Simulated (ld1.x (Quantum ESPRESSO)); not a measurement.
# An ultrasoft potential for vanadium, from input to tests

Do these settings give a usable potential? It is generated, then checked for transferability, scattering, ghosts and hardness.

The numbers are computed with ld1.x (Quantum ESPRESSO) 7.5 (LDA (PW92), scalar-relativistic, spin-unpolarised reference atom).

**1. The design**

The settings as typed:

```
element                 : vanadium (V, Z = 23)
type                    : ultrasoft
frozen core             : [Ne]
valence charge          : 13
reference configuration : 3s2 3p6 3d3 4s2 4p0
partial waves           : 3s (bound): rcut 1.45, rcutus 2.00 bohr; 4s (bound): rcut 1.45, rcutus 2.00 bohr; 3p (bound): rcut 1.40, rcutus 1.75 bohr; 4p (bound, empty): rcut 1.40, rcutus 1.75 bohr; 3d (bound): rcut 1.45, rcutus 1.95 bohr; 3d channel at 1.05 Ry: rcut 1.45, rcutus 1.95 bohr; 4f channel at 0.05 Ry: rcut 1.55, rcutus 1.90 bohr; 4f channel at 1.25 Ry: rcut 1.55, rcutus 1.90 bohr
local potential         : all-electron potential smoothed inside 1.30 bohr (lloc = -2)
core correction         : Bessel-smoothed model core inside 0.85 bohr
augmentation charge     : built from norm-conserving waves at rcut, not smoothed further
```

An earlier all-electron run gives the scale for the radii.

All-electron outer shells of the reference configuration (LDA (PW92), scalar-relativistic, ld1.x):

| shell | level (eV) | outermost node (bohr) | outermost maximum (bohr) |
| --- | --- | --- | --- |
| 2s | -601.07 | 0.09 | 0.26 |
| 2p | -502.82 | – | 0.21 |
| 3s | -69.83 | 0.38 | 0.82 |
| 3p | -43.96 | 0.35 | 0.84 |
| 3d | -5.38 | – | 0.88 |
| 4s | -4.85 | 1.17 | 2.72 |
| 4p | -1.53 | 1.30 | 3.63 |

**2. The generation run**

V.in reads:

```
 &input
   title='V', zed=23., rel=1, dft='PW', iswitch=3,
   config='[Ar] 3d3 4s2 4p0 4f-2',
   nld=4, rlderiv=2.20, eminld=-7.0, emaxld=5.0, deld=0.02
 /
 &inputp
   pseudotype=3, tm=.true., lloc=-2, rcloc=1.30,
   nlcc=.true., new_core_ps=.true., rcore=0.85,
   file_pseudopw='V.UPF', file_wfcaegen='ae.wfc', file_wfcncgen='nc.wfc', file_beta='beta', file_chi='chi', file_wfcusgen='us.wfc'
 /
8
3S  1  0   2.00   0.00  1.45  2.00  0.0
4S  2  0   2.00   0.00  1.45  2.00  0.0
3P  2  1   6.00   0.00  1.40  1.75  0.0
4P  3  1   0.00   0.00  1.40  1.75  0.0
3D  3  2   3.00   0.00  1.45  1.95  0.0
3D  3  2   0.00   1.05  1.45  1.95  0.0
4F  4  3  -2.00   0.05  1.55  1.90  0.0
4F  4  3  -2.00   1.25  1.55  1.90  0.0
 &test
   configts(1)='3s2 3p6 3d3 4s2 4p0'
 /
```

Launch:

```
ld1.x < V.in > V.out
```

The output, V.out (without the banner and most projector matrices):

```text
     Program LD1 v.7.5
     --------------------------- All-electron run ----------------------------

     V
     scalar relativistic calculation

     atomic number is 23.00
     dft =PW   lsd =0 sic =0 latt =0  beta=0.20 tr2=1.0E-14
     Exchange-correlation= PW
                           (   1   4   0   0   0   0   0)
     mesh =1181 r(mesh) = 100.93793 a.u. xmin = -7.00 dx = 0.01250
     1 Ry =  13.60569312 eV, c = 137.03599908

     n l     nl                  e(Ry)          e(Ha)          e(eV)
     1 0     1S 1( 2.00)      -393.3018      -196.6509     -5351.1432
     2 0     2S 1( 2.00)       -44.1781       -22.0891      -601.0737
     2 1     2P 1( 6.00)       -36.9566       -18.4783      -502.8208
     3 0     3S 1( 2.00)        -5.1326        -2.5663       -69.8320
     3 1     3P 1( 6.00)        -3.2309        -1.6155       -43.9590
     3 2     3D 1( 3.00)        -0.3955        -0.1978        -5.3816
     4 0     4S 1( 2.00)        -0.3562        -0.1781        -4.8463
     4 1     4P 1( 0.00)        -0.1122        -0.0561        -1.5260

     final scf error:  4.4E-16 reached in  27 iterations

     Etot =   -1894.122584 Ry,    -947.061292 Ha,  -25770.850618 eV

     Ekin =    1910.642818 Ry,     955.321409 Ha,   25995.619856 eV
     Encl =   -4512.273724 Ry,   -2256.136862 Ha,  -61392.611574 eV
     Eh   =     793.757732 Ry,     396.878866 Ha,   10799.624112 eV
     Exc  =     -86.249411 Ry,     -43.124705 Ha,   -1173.483012 eV

     normalization and overlap integrals

     s(1S/1S) =  1.000000  <r> =   0.0666  <r2> =    0.0060  r(max) =   0.0435
     s(2S/2S) =  1.000000  <r> =   0.3091  <r2> =    0.1129  r(max) =   0.2565
     s(2P/2P) =  1.000000  <r> =   0.2745  <r2> =    0.0929  r(max) =   0.2074
     s(3S/3S) =  1.000000  <r> =   0.9504  <r2> =    1.0435  r(max) =   0.8204
     s(3P/3P) =  1.000000  <r> =   1.0180  <r2> =    1.2240  r(max) =   0.8411
     s(3D/3D) =  1.000000  <r> =   1.4459  <r2> =    2.8358  r(max) =   0.8843
     s(4S/4S) =  1.000000  <r> =   3.3230  <r2> =   12.7755  r(max) =   2.7237
     s(4P/4P) =  1.000000  <r> =   4.6229  <r2> =   25.2671  r(max) =   3.6310

     ------------------------ End of All-electron run ------------------------

     --------------------- Generating US pseudopotential ---------------------

      Generating local potential from pseudized AE potential:
      Matching radius rcloc =   1.3000
      Enforcing V''(0)=0 (lloc=-2)

      Local pseudo, rcloc= 1.303 Estimated cut-off energy=    18.49 Ry

      Computing core charge for nlcc:

       r > 0.85 : true rho core
      Core charge pseudized with two Bessel functions
      Integrated core pseudo-charge :   0.86

      Wfc   3S  rcut= 1.440  Using Troullier-Martins method
      Wfc-us  3S rcutus= 1.993  Estimated cut-off energy=    14.38 Ry

      Wfc   4S  rcut= 1.440  Using Troullier-Martins method
      Wfc-us  4S rcutus= 1.993  Estimated cut-off energy=    29.73 Ry

      Wfc   3P  rcut= 1.404  Using Troullier-Martins method
      Wfc-us  3P rcutus= 1.759  Estimated cut-off energy=    27.43 Ry

      Wfc   4P  rcut= 1.404  Using Troullier-Martins method
      Wfc-us  4P rcutus= 1.759  Estimated cut-off energy=    51.77 Ry

      Wfc   3D  rcut= 1.440  Using Troullier-Martins method
      Wfc-us  3D rcutus= 1.944  Estimated cut-off energy=    30.67 Ry

      Wfc   3D  rcut= 1.440  Using Troullier-Martins method
      Wfc-us  3D rcutus= 1.944  Estimated cut-off energy=    54.74 Ry

      Wfc   4F  rcut= 1.552  Using Troullier-Martins method
      Wfc-us  4F rcutus= 1.896  Estimated cut-off energy=    38.70 Ry

      Wfc   4F  rcut= 1.552  Using Troullier-Martins method
      Wfc-us  4F rcutus= 1.896  Estimated cut-off energy=    39.63 Ry

     ------------------- End of pseudopotential generation -------------------

     [... the all-electron block is printed once more ...]


     Computing logarithmic derivative in   2.18863

       Warning: n=1, l=0 expected 0 nodes, found 1
       Setting wfc to zero for this iteration
       (This warning will only be printed once per wavefunction)

     Computing logarithmic derivative in   2.18863
     Computing the partial wave expansion
     R is outside the sphere for l=    0 j= 0.00
     R is outside the sphere for l=    0 j= 0.00
     R is outside the sphere for l=    1 j= 0.00
     R is outside the sphere for l=    1 j= 0.00
     R is outside the sphere for l=    2 j= 0.00
     R is outside the sphere for l=    2 j= 0.00
     R is outside the sphere for l=    3 j= 0.00
     R is outside the sphere for l=    3 j= 0.00

     ---------------------- Testing the pseudopotential ----------------------

     V
     scalar relativistic calculation

     atomic number is 23.00   valence charge is 13.00
     dft =PW   lsd =0 sic =0 latt =0  beta=0.20 tr2=1.0E-14
     mesh =1181 r(mesh) = 100.93793 xmin = -7.00 dx = 0.01250

     n l     nl             e AE (Ry)        e PS (Ry)    De AE-PS (Ry)
     1 0     3S   1( 2.00)       -5.13256       -5.30743        0.17487  !
     2 1     3P   1( 6.00)       -3.23093       -3.39774        0.16681  !
     3 2     3D   1( 3.00)       -0.39554       -0.54376        0.14822  !
     2 0     4S   1( 2.00)       -0.35620       -0.30067       -0.05553  !
     3 1     4P   1( 0.00)       -0.11216       -0.12942        0.01726  !

     eps = 9.4E-15  iter = 20

     Etot =   -1894.122584 Ry,    -947.061292 Ha,  -25770.850618 eV
     Etotps =  -144.194455 Ry,     -72.097227 Ha,   -1961.865503 eV

     Ekin =      29.164102 Ry,      14.582051 Ha,     396.797815 eV
     Encl =    -281.967212 Ry,    -140.983606 Ha,   -3836.359353 eV
     Ehrt =     114.344839 Ry,      57.172419 Ha,    1555.740785 eV
     Ecxc =     -18.300601 Ry,      -9.150300 Ha,    -248.992360 eV
     (Ecc =      -1.240687 Ry,      -0.620343 Ha,     -16.880405 eV)
     Epseu=      12.564418 Ry,       6.282209 Ha,     170.947610 eV

     ---------------------- End of pseudopotential test ----------------------
```

It took 2.3 s on 1 thread of Neoverse-V2, shared host. This counts the later configuration tests of the new file too.

Partial waves on a coarse radial grid (AE all-electron, PS pseudo):

```csv
r (bohr),4s AE,4s PS,4p AE,4p PS
0.100,-0.0314,0.2250,0.0878,-0.0199
0.200,-0.1621,0.4322,0.1020,-0.0755
0.300,-0.0960,0.6056,0.0350,-0.1559
0.400,0.0433,0.7329,-0.0519,-0.2453
0.500,0.1681,0.8061,-0.1240,-0.3266
0.600,0.2449,0.8229,-0.1694,-0.3848
0.700,0.2700,0.7861,-0.1878,-0.4098
0.800,0.2525,0.7031,-0.1837,-0.3984
0.900,0.2044,0.5845,-0.1627,-0.3537
1.000,0.1371,0.4432,-0.1301,-0.2843
1.100,0.0595,0.2919,-0.0901,-0.2015
1.200,-0.0217,0.1425,-0.0460,-0.1163
1.300,-0.1020,0.0040,-0.0002,-0.0376
1.400,-0.1784,-0.1173,0.0456,0.0300
1.500,-0.2491,-0.2190,0.0904,0.0859
1.600,-0.3130,-0.3012,0.1332,0.1327
1.700,-0.3697,-0.3666,0.1738,0.1738
1.800,-0.4192,-0.4190,0.2117,0.2117
1.900,-0.4617,-0.4617,0.2468,0.2468
2.000,-0.4975,-0.4975,0.2792,0.2792
2.100,-0.5270,-0.5270,0.3088,0.3088
2.200,-0.5509,-0.5509,0.3357,0.3357
2.300,-0.5694,-0.5694,0.3599,0.3599
2.400,-0.5833,-0.5833,0.3816,0.3816
2.500,-0.5929,-0.5929,0.4010,0.4010
2.600,-0.5987,-0.5987,0.4181,0.4181
```

(Part 1 of 2 ends here.)
